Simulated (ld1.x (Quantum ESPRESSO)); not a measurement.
**O: generating and testing a PAW potential**

Do these settings give a usable potential? It is generated, then checked for transferability, scattering, ghosts and hardness.

Program: ld1.x (Quantum ESPRESSO) 7.5. Reference atom: LDA (PW92), scalar-relativistic, spherical and spin-unpolarised. All values are calculated.

**1. Settings**

The settings as typed:

| Item | Value |
| --- | --- |
| element | oxygen (O, Z = 8) |
| type | PAW |
| frozen core | [He] |
| valence charge | 6 |
| reference configuration | 2s2 2p4 |
| partial waves | 2s (bound): rcut 0.65, rcutus 0.80 bohr; 2s channel at 1.5 Ry: rcut 0.65, rcutus 0.80 bohr; 2p (bound): rcut 0.85, rcutus 1.00 bohr; 2p channel at -0.35 Ry: rcut 0.85, rcutus 1.00 bohr; 3d channel at 0.05 Ry: rcut 0.85, rcutus 1.00 bohr; 3d channel at 1.4 Ry: rcut 0.85, rcutus 1.00 bohr |
| local potential | all-electron potential smoothed inside 0.80 bohr (lloc = -1) |
| core correction | a·sin(br)/r model core inside 0.80 bohr |
| augmentation charge | BG, radius 0.50 bohr |

**2. The generation run**

O.in reads:

```
 &input
   title='O', zed=8., rel=1, dft='PW', iswitch=3,
   config='[He] 2s2 2p4 3d-2',
   nld=3, rlderiv=1.10, eminld=-4.0, emaxld=5.0, deld=0.02
 /
 &inputp
   pseudotype=3, lpaw=.true., tm=.true., lloc=-1, rcloc=0.80,
   nlcc=.true., rcore=0.80,
   which_augfun='BG', rmatch_augfun=0.50,
   file_pseudopw='O.UPF', file_wfcaegen='ae.wfc', file_wfcncgen='nc.wfc', file_beta='beta', file_chi='chi', file_wfcusgen='us.wfc'
 /
6
2S  1  0   2.00   0.00  0.65  0.80  0.0
2S  1  0   0.00   1.50  0.65  0.80  0.0
2P  2  1   4.00   0.00  0.85  1.00  0.0
2P  2  1   0.00  -0.35  0.85  1.00  0.0
3D  3  2  -2.00   0.05  0.85  1.00  0.0
3D  3  2  -2.00   1.40  0.85  1.00  0.0
 &test
   configts(1)='2s2 2p4'
 /
```

Launch:

```
ld1.x < O.in > O.out
```

What the program wrote to O.out (without the banner and most projector matrices):

```text
     Program LD1 v.7.5
     --------------------------- All-electron run ----------------------------

     O
     scalar relativistic calculation

     atomic number is  8.00
     dft =PW   lsd =0 sic =0 latt =0  beta=0.20 tr2=1.0E-14
     Exchange-correlation= PW
                           (   1   4   0   0   0   0   0)
     mesh =1095 r(mesh) =  99.04343 a.u. xmin = -7.00 dx = 0.01250
     1 Ry =  13.60569312 eV, c = 137.03599908

     n l     nl                  e(Ry)          e(Ha)          e(eV)
     1 0     1S 1( 2.00)       -37.5480       -18.7740      -510.8670
     2 0     2S 1( 2.00)        -1.7458        -0.8729       -23.7535
     2 1     2P 1( 4.00)        -0.6760        -0.3380        -9.1976

     final scf error:  1.3E-15 reached in  28 iterations

     Etot =    -149.052510 Ry,     -74.526255 Ha,   -2027.962713 eV

     Ekin =     148.546932 Ry,      74.273466 Ha,    2021.083973 eV
     Encl =    -354.760019 Ry,    -177.380009 Ha,   -4826.755947 eV
     Eh   =      72.705171 Ry,      36.352585 Ha,     989.204239 eV
     Exc  =     -15.544594 Ry,      -7.772297 Ha,    -211.494978 eV

     normalization and overlap integrals

     s(1S/1S) =  1.000000  <r> =   0.2007  <r2> =    0.0544  r(max) =   0.1298
     s(2S/2S) =  1.000000  <r> =   1.1472  <r2> =    1.6041  r(max) =   0.8786
     s(2P/2P) =  1.000000  <r> =   1.2642  <r2> =    2.1308  r(max) =   0.8151

     ------------------------ End of All-electron run ------------------------

     --------------------- Generating PAW atomic setup --------------------

      Generating local potential from pseudized AE potential:
      Matching radius rcloc =   0.8000

      Local pseudo, rcloc= 0.795 Estimated cut-off energy=    38.14 Ry

      Computing core charge for nlcc:

       r > 0.80 : true rho core
       r < 0.80 : rho core = a sin(br)/r    a=   0.08  b=   3.54

      Integrated core pseudo-charge :   0.02
      Wfc-us  2S rcutus= 0.795  Estimated cut-off energy=    68.79 Ry
      Wfc-us  2S rcutus= 0.795  Estimated cut-off energy=    74.24 Ry
      Wfc-us  2P rcutus= 0.996  Estimated cut-off energy=    76.69 Ry
      Wfc-us  2P rcutus= 0.996  Estimated cut-off energy=    77.60 Ry
      Wfc-us  3D rcutus= 0.996  Estimated cut-off energy=   102.35 Ry
      Wfc-us  3D rcutus= 0.996  Estimated cut-off energy=   103.51 Ry

     Required augmentation: BG   radius:    0.500000
     Message from routine us2paw:
     WARNING: using Bloechl style augmentation functions is not a good idea, as analytical overlap are not implemented in pwscf: use BESSEL or GAUSS instead.
     Message from routine us2paw:
     WARNING: using Bloechl style augmentation functions is not a good idea, as analytical overlap are not implemented in pwscf: use BESSEL or GAUSS instead.
     Message from routine us2paw:
     WARNING: using Bloechl style augmentation functions is not a good idea, as analytical overlap are not implemented in pwscf: use BESSEL or GAUSS instead.
     Message from routine us2paw:
     WARNING: using Bloechl style augmentation functions is not a good idea, as analytical overlap are not implemented in pwscf: use BESSEL or GAUSS instead.
     [... 1 repeated line left out ...]
     WARNING: using Bloechl style augmentation functions is not a good idea, as analytical overlap are not implemented in pwscf: use BESSEL or GAUSS instead.
     [... 1 repeated line left out ...]
     WARNING: using Bloechl style augmentation functions is not a good idea, as analytical overlap are not implemented in pwscf: use BESSEL or GAUSS instead.
     [... 1 repeated line left out ...]
     WARNING: using Bloechl style augmentation functions is not a good idea, as analytical overlap are not implemented in pwscf: use BESSEL or GAUSS instead.
     [... 1 repeated line left out ...]
     WARNING: using Bloechl style augmentation functions is not a good idea, as analytical overlap are not implemented in pwscf: use BESSEL or GAUSS instead.
     [... 1 repeated line left out ...]
     WARNING: using Bloechl style augmentation functions is not a good idea, as analytical overlap are not implemented in pwscf: use BESSEL or GAUSS instead.
     [... 1 repeated line left out ...]
     WARNING: using Bloechl style augmentation functions is not a good idea, as analytical overlap are not implemented in pwscf: use BESSEL or GAUSS instead.
     [... 1 repeated line left out ...]
     WARNING: using Bloechl style augmentation functions is not a good idea, as analytical overlap are not implemented in pwscf: use BESSEL or GAUSS instead.
     [... 1 repeated line left out ...]
     WARNING: using Bloechl style augmentation functions is not a good idea, as analytical overlap are not implemented in pwscf: use BESSEL or GAUSS instead.
     [... 1 repeated line left out ...]
     WARNING: using Bloechl style augmentation functions is not a good idea, as analytical overlap are not implemented in pwscf: use BESSEL or GAUSS instead.
     [... 1 repeated line left out ...]
     WARNING: using Bloechl style augmentation functions is not a good idea, as analytical overlap are not implemented in pwscf: use BESSEL or GAUSS instead.
     [... 1 repeated line left out ...]
     WARNING: using Bloechl style augmentation functions is not a good idea, as analytical overlap are not implemented in pwscf: use BESSEL or GAUSS instead.
     [... 1 repeated line left out ...]
     WARNING: using Bloechl style augmentation functions is not a good idea, as analytical overlap are not implemented in pwscf: use BESSEL or GAUSS instead.
     [... 1 repeated line left out ...]
     WARNING: using Bloechl style augmentation functions is not a good idea, as analytical overlap are not implemented in pwscf: use BESSEL or GAUSS instead.
     [... 1 repeated line left out ...]
     WARNING: using Bloechl style augmentation functions is not a good idea, as analytical overlap are not implemented in pwscf: use BESSEL or GAUSS instead.
     [... 1 repeated line left out ...]
     WARNING: using Bloechl style augmentation functions is not a good idea, as analytical overlap are not implemented in pwscf: use BESSEL or GAUSS instead.
     [... 1 repeated line left out ...]
     WARNING: using Bloechl style augmentation functions is not a good idea, as analytical overlap are not implemented in pwscf: use BESSEL or GAUSS instead.
     [... 1 repeated line left out ...]
     WARNING: using Bloechl style augmentation functions is not a good idea, as analytical overlap are not implemented in pwscf: use BESSEL or GAUSS instead.
     [... 1 repeated line left out ...]
     WARNING: using Bloechl style augmentation functions is not a good idea, as analytical overlap are not implemented in pwscf: use BESSEL or GAUSS instead.
     [... 1 repeated line left out ...]
     WARNING: using Bloechl style augmentation functions is not a good idea, as analytical overlap are not implemented in pwscf: use BESSEL or GAUSS instead.
     [... 1 repeated line left out ...]
     WARNING: using Bloechl style augmentation functions is not a good idea, as analytical overlap are not implemented in pwscf: use BESSEL or GAUSS instead.
     [... 1 repeated line left out ...]
     WARNING: using Bloechl style augmentation functions is not a good idea, as analytical overlap are not implemented in pwscf: use BESSEL or GAUSS instead.
     [... 1 repeated line left out ...]
     WARNING: using Bloechl style augmentation functions is not a good idea, as analytical overlap are not implemented in pwscf: use BESSEL or GAUSS instead.
     [... 1 repeated line left out ...]
     WARNING: using Bloechl style augmentation functions is not a good idea, as analytical overlap are not implemented in pwscf: use BESSEL or GAUSS instead.
     Gaussians generated with zeta:   126.562500

     Estimated PAW energy =  -40.166004 Ryd

     The PAW screened D coefficients
     1.92444     2.00915     0.00000     0.00000     0.00000     0.00000
     2.00915     2.09768     0.00000     0.00000     0.00000     0.00000
     0.00000     0.00000    -0.54478    -0.41779     0.00000     0.00000
     0.00000     0.00000    -0.41779    -0.32012     0.00000     0.00000
     0.00000     0.00000     0.00000     0.00000    -0.02725    -0.03087
     0.00000     0.00000     0.00000     0.00000    -0.03087    -0.03422

     The PAW descreened D coefficients (US)
     1.21171     1.21707     0.00000     0.00000     0.00000     0.00000
     1.21707     1.22126     0.00000     0.00000     0.00000     0.00000
     0.00000     0.00000     0.69020     0.55336     0.00000     0.00000
     0.00000     0.00000     0.55336     0.44335     0.00000     0.00000
     0.00000     0.00000     0.00000     0.00000    -0.09853    -0.09879
     0.00000     0.00000     0.00000     0.00000    -0.09879    -0.09835

     ------------------- End of pseudopotential generation -------------------

     [... the all-electron block is printed once more ...]


     Computing logarithmic derivative in   1.09344
     Computing logarithmic derivative in   1.09344
     Computing the partial wave expansion
     R is outside the sphere for l=    0 j= 0.00
     R is outside the sphere for l=    0 j= 0.00
     R is outside the sphere for l=    1 j= 0.00
     R is outside the sphere for l=    1 j= 0.00
     R is outside the sphere for l=    2 j= 0.00
     R is outside the sphere for l=    2 j= 0.00

     ---------------------- Testing the pseudopotential ----------------------

     O
     scalar relativistic calculation

     atomic number is  8.00   valence charge is  6.00
     dft = SLA  PW   NOGX NOGC   lsd =0 sic =0 latt =0  beta=0.20 tr2=1.0E-14
     mesh =1095 r(mesh) =  99.04343 xmin = -7.00 dx = 0.01250

     n l     nl             e AE (Ry)        e PS (Ry)    De AE-PS (Ry)
     1 0     2S   1( 2.00)       -1.74585       -1.74588        0.00004
     2 1     2P   1( 4.00)       -0.67601       -0.67602        0.00001

     eps = 1.7E-16  iter =  4

     Etot =    -149.052510 Ry,     -74.526255 Ha,   -2027.962713 eV
     Etotps =   -40.166118 Ry,     -20.083059 Ha,    -546.487874 eV

     Ekin =      33.246087 Ry,      16.623044 Ha,     452.336059 eV
     Encl =     -85.177660 Ry,     -42.588830 Ha,   -1158.901099 eV
     Ehrt =      27.310048 Ry,      13.655024 Ha,     371.572127 eV
     Ecxc =     -15.544593 Ry,      -7.772296 Ha,    -211.494961 eV
     (Ecc =      -0.007526 Ry,      -0.003763 Ha,      -0.102397 eV)

     ---------------------- End of pseudopotential test ----------------------
```

Wall time 0.99 s (1 thread of Neoverse-V1, shared host). (Generation and the later configuration tests together.)

Partial waves on a coarse radial grid (AE all-electron, PS pseudo):

```csv
r (bohr),2s AE,2s PS
0.050,-0.3336,0.0718
0.100,-0.4223,0.1438
0.150,-0.3722,0.2162
0.200,-0.2485,0.2889
0.250,-0.0909,0.3618
0.300,0.0761,0.4345
0.350,0.2382,0.5065
0.400,0.3870,0.5769
0.450,0.5184,0.6447
0.500,0.6308,0.7087
0.550,0.7241,0.7677
0.600,0.7992,0.8205
0.650,0.8576,0.8660
0.700,0.9007,0.9030
0.750,0.9305,0.9307
0.800,0.9487,0.9487
0.850,0.9569,0.9569
0.900,0.9568,0.9568
0.950,0.9496,0.9496
1.000,0.9367,0.9367
1.050,0.9191,0.9191
1.100,0.8978,0.8978
1.150,0.8735,0.8735
1.200,0.8471,0.8471
1.250,0.8190,0.8190
1.300,0.7897,0.7897
```

**3. Configuration tests**

O.test.in reads:

```
 &input
   title='O', zed=8., rel=1, dft='PW', iswitch=2,
   config='[He] 2s2 2p4 3d-2'
 /
 &test
   file_pseudo='O.UPF', nconf=10,
   configts(1)='2s2 2p4',
   configts(2)='2s2 2p3',
   configts(3)='2s2 2p2',
   configts(4)='2s2 2p1',
   configts(5)='2s1 2p5',
   configts(6)='2s0 2p6',
   configts(7)='2s1 2p4',
   configts(8)='2s2 2p0',
   configts(9)='2s2 2p4', lsdts(9)=1,
   configts(10)='2s2 2p3', lsdts(10)=1
 /
```

Launch:

```
ld1.x < O.test.in > O.test.out
```

O.test.out, the pseudopotential blocks, shortened:

```text
     ---------------------- Testing the pseudopotential ----------------------

     O
     scalar relativistic calculation

     atomic number is  8.00   valence charge is  6.00
     dft =SLA  PW   NOGX NOGC   lsd =0 sic =0 latt =0  beta=0.20 tr2=1.0E-14
     mesh =1095 r(mesh) =  99.04343 xmin = -7.00 dx = 0.01250

     n l     nl             e AE (Ry)        e PS (Ry)    De AE-PS (Ry)
     1 0     2S   1( 2.00)       -1.74585       -1.74588        0.00004
     2 1     2P   1( 4.00)       -0.67601       -0.67602        0.00001

     eps = 1.7E-16  iter =  4

     Etot =    -149.052510 Ry,     -74.526255 Ha,   -2027.962713 eV
     Etotps =   -40.166118 Ry,     -20.083059 Ha,    -546.487874 eV

     Ekin =      33.246087 Ry,      16.623044 Ha,     452.336059 eV
     Encl =     -85.177660 Ry,     -42.588830 Ha,   -1158.901099 eV
     Ehrt =      27.310048 Ry,      13.655024 Ha,     371.572127 eV
     Ecxc =     -15.544593 Ry,      -7.772296 Ha,    -211.494961 eV
     (Ecc =      -0.007526 Ry,      -0.003763 Ha,      -0.102397 eV)

     ---------------------- End of pseudopotential test ----------------------

     ---------------------- Testing the pseudopotential ----------------------

     O
     [...]
     n l     nl             e AE (Ry)        e PS (Ry)    De AE-PS (Ry)
     1 0     2S   1( 2.00)       -2.89585       -2.89593        0.00008
     2 1     2P   1( 3.00)       -1.80734       -1.80727       -0.00007

     eps = 6.0E-15  iter = 11

     Etot =    -147.833561 Ry,     -73.916780 Ha,   -2011.378058 eV
     Etotps =   -38.947140 Ry,     -19.473570 Ha,    -529.902830 eV
     dEtot_ae =       1.218950 Ry
     dEtot_ps =       1.218978 Ry,   Delta E=      -0.000029 Ry

     [...]
     ---------------------- End of pseudopotential test ----------------------

     ---------------------- Testing the pseudopotential ----------------------

     O
     [...]
     n l     nl             e AE (Ry)        e PS (Ry)    De AE-PS (Ry)
     1 0     2S   1( 2.00)       -4.26460       -4.26491        0.00031
     2 1     2P   1( 2.00)       -3.18663       -3.18659       -0.00004

     eps = 5.1E-15  iter =  8

     Etot =    -145.355710 Ry,     -72.677855 Ha,   -1977.665183 eV
     Etotps =   -36.469282 Ry,     -18.234641 Ha,    -496.189853 eV
     dEtot_ae =       3.696800 Ry
     dEtot_ps =       3.696836 Ry,   Delta E=      -0.000036 Ry

     [...]
     ---------------------- End of pseudopotential test ----------------------
```

7 tests gave no usable energy difference (2s2 2p1; 2s1 2p5; 2s0 2p6; 2s1 2p4; others); the test run stopped with "negative rho".

Excitation and ionisation energies from 2s2 2p4, with the error of the potential.

| valence configuration | charge | ΔE all-electron (eV) | error AE − PS (meV) |
| --- | --- | --- | --- |
| 2s2 2p3 | +1 | 16.585 | -0.4 |
| 2s2 2p2 | +2 | 50.298 | -0.5 |

**4. Scattering by logarithmic derivatives**

Taken from the files of the generation run. The phase is arctan(r·u′/u) with u = r·R, unwrapped, with energies in Ry. A pole is an energy at which the radial function vanishes at the test radius. The pseudo phase is shifted by a multiple of π to meet the all-electron one at the reference energy. Levels narrower than the energy grid can be missing from the poles. Left out: d, where the overlap operator is not positive , so their phases aren't trusted. The last column is the largest difference on the grid between −1 and +1 Ry.

```tsv
channel	radius (bohr)	reference (Ry)	poles AE	poles PS	window around the reference with phases within 0.05 rad (Ry)	largest difference near zero (rad)
s	1.09	-1.75	4.91	4.91	the whole range	0.000
p	1.09	-0.68	4.02	4.01	the whole range	0.000
```

Phases (rad) along the scan:

```
E (Ry)    p AE    p PS    s AE    s PS
 -4.00   0.959   0.959   0.625   0.625
 -3.52   0.890   0.890   0.461   0.461
 -3.04   0.799   0.799   0.248   0.248
 -2.56   0.674   0.674  -0.014  -0.014
 -2.08   0.500   0.499  -0.300  -0.300
 -1.60   0.255   0.255  -0.569  -0.569
 -1.12  -0.065  -0.065  -0.791  -0.791
 -0.64  -0.416  -0.416  -0.963  -0.963
 -0.16  -0.728  -0.728  -1.093  -1.093
  0.32  -0.962  -0.962  -1.192  -1.192
  0.80  -1.130  -1.130  -1.270  -1.270
  1.28  -1.251  -1.251  -1.331  -1.331
  1.76  -1.340  -1.341  -1.381  -1.381
  2.24  -1.409  -1.410  -1.423  -1.423
  2.72  -1.464  -1.464  -1.458  -1.458
  3.20  -1.509  -1.510  -1.488  -1.488
  3.68  -1.547  -1.548  -1.515  -1.515
  4.16  -1.580  -1.581  -1.538  -1.538
  4.64  -1.609  -1.610  -1.560  -1.560
```

**5. Plane-wave convergence, by spherical Bessel functions**

A separate test, outside the generator: the pseudo-atom's Hamiltonian at the reference potential is diagonalised in spherical Bessel functions j_l(qr) that vanish at 20 bohr, with q² up to the cutoff.

No cutoffs are read. The overlap operator is not positive in d (lowest eigenvalue -0.127), so the test is not defined there. The ghost test is not conclusive.

**6. Outcome**

| quantity | value |
| --- | --- |
| cutoffs | not determined |
| bound ghosts | not determined |
| largest test error (AE − PS) | -0.5 meV, for 2s2 2p2 (7 tests unsolved) |
| largest phase difference near zero energy, channels read | 0.000 rad |
| lowest eigenvalue of the overlap (Bessel basis) | -0.127 (d) |

The overlap operator is not positive definite in d, so a plane-wave run would break down once the basis is large enough. The worst unpolarised test, 2s2 2p2, is off by 0.5 meV on 50.3 eV; by total energies transferability rates as very good where solved. The test run broke off, so later configurations gave nothing; the verdict rests on few tests. No cutoffs are read. Ghosts could not be judged. Near zero energy the phases of the channels with partial waves that could be evaluated agree within 0.001 rad. All of this concerns the isolated atom, not yet a solid.
